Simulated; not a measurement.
# NbTe4Mo: a trial structure relaxed

The task: take a trial cell of NbTe4Mo to zero force and stress.

Program: an electronic-structure code. Level of theory: DFT PBE, scalar-relativistic, plane waves, PAW. These are calculated values, not measurements.

## (1) Starting point

It takes space group P-6m2 (No. 187, hexagonal). The conventional cell has a = 2.725 Å, b = 2.725 Å, c = 26.822 Å, α = 90.00°, β = 90.00°, γ = 120.00°. Nb (site symmetry -6m2) has 6 Te at 2.09 Å as nearest neighbours. Te (site symmetry 3m) has 3 Nb at 2.09 Å as nearest neighbours. Around Te (site symmetry 3m) lie 3 Mo at 2.09 Å. Mo (site symmetry -6m2) has 6 Te at 2.09 Å as nearest neighbours.

Structure file:

```cif
data_structure
_symmetry_space_group_name_H-M 'P-6m2'
_symmetry_Int_Tables_number 187
_cell_length_a 2.7246
_cell_length_b 2.7246
_cell_length_c 26.8221
_cell_angle_alpha 90.000
_cell_angle_beta 90.000
_cell_angle_gamma 120.000
_cell_volume 172.44
loop_
_atom_site_label
_atom_site_type_symbol
_atom_site_symmetry_multiplicity
_atom_site_Wyckoff_symbol
_atom_site_fract_x
_atom_site_fract_y
_atom_site_fract_z
_atom_site_occupancy
Nb1 Nb 1 b 0.00000 0.00000 0.50000 1
Te1 Te 2 h 0.33333 0.66667 0.44893 1
Te2 Te 2 h 0.33333 0.66667 0.94893 1
Mo1 Mo 1 a 0.00000 0.00000 0.00000 1
```

The start is an ordering of an alloy on its end members' structure types: elements ordered on the sites of the Te2Mo type, Nb/Mo on Mo (P-6m2, No. 187).

## (2) Probe: one point on a coarse mesh

File input.yaml:

```yaml
crystal:
  lattice:
    - [2.72461948, 0.0, 0.0]
    - [-1.36230974, 2.35958969, 0.0]
    - [0.0, 0.0, 26.82205957]
  atoms:
    - { symbol: Nb, position: [0.0, 0.0, 0.5] }
    - { symbol: Te, position: [0.33333333, 0.66666667, 0.44892773] }
    - { symbol: Te, position: [0.33333333, 0.66666667, 0.94892773] }
    - { symbol: Te, position: [0.33333333, 0.66666667, 0.05107227] }
    - { symbol: Te, position: [0.33333333, 0.66666667, 0.55107227] }
    - { symbol: Mo, position: [0.0, 0.0, 0.0] }
basis:
  ecutwfc: 420
kpoints:
  mp_grid: { grid: [6, 6, 1] }
hamiltonian:
  xc: pbe
scf:
  occupations: { method: gaussian, width: 0.1 }
  lower_state_search: "off"
output:
  forces: true
  stress: true
  eigenvalues: true
```

Launch:

```bash
$ dft run input.yaml --threads 1 --pin off --max-ram 2560MiB --backend cpu --events-out ev --progress --plain --runs-dir out
```

The program printed (excerpt; [...] marks lines left out):

```text
Warning: RAYON_NUM_THREADS=1 ignored (pool sized by the plan → 1); use --threads N
[...]
Pseudopotentials: kind: paw
Pseudopotential: Nb, paw, valence charge 13, recommended cutoff 420 eV (normal), Nb.paw
Pseudopotential: Te, paw, valence charge 16, recommended cutoff 420 eV (normal), Te.paw
Pseudopotential: Mo, paw, valence charge 14, recommended cutoff 420 eV (normal), Mo.paw
Functional definition: PBE
[...]
Crystal: 6 atoms, lattice volume = 172.439 Å³
Basis set: ecut = 420 eV, 3419 PW (Γ), exchange–correlation on 40×40×360 points (8 copies of the dense FFT grid, shifted against one another)
Bands: 55, of which v1, the nominal top of the filled ones, is band 46 counted from 1 (45 counted from 0)
[...]
SCF converged after 14 iterations
Free energy (F): -37370.468419 eV
[...]
E sigma→0 (E₀):  -37370.456855 eV
Entropy (-TS):   -0.023129 eV (-3.855 meV/atom)
Fermi energy:    10.581491 eV
[...]
--- Forces (eV/Å), atoms counted from 1 ---
  atom   1  Nb    -0.00000000     0.00000000     0.00000000
  atom   2  Te    -0.00000000    -0.00000000   -35.23363923
  atom   3  Te     0.00000000    -0.00000000   -35.28367547
  atom   4  Te     0.00000000    -0.00000000    35.28367547
  atom   5  Te     0.00000000    -0.00000000    35.23363923
  atom   6  Mo    -0.00000000     0.00000000     0.00000000
[...]
--- Stress (GPa, compression-positive) ---
      167.012606       0.000000       0.000000
        0.000000     167.012606       0.000000
        0.000000       0.000000     179.501233
  P = ⅓ Tr σ = 171.1755 GPa (1711.755 kbar)
--- Band table (eV; the first three rows and the last of 7) ---
[...]
```

It took 12 s on 1 thread of Arm Neoverse V1, shared host; peak memory 0.4 GiB.

From the probe: pressure 171.2 GPa, largest force 35.28 eV/Å, gap on this mesh none (metal). A cheap, loose relaxation comes first.

[end of part 1 of 4]
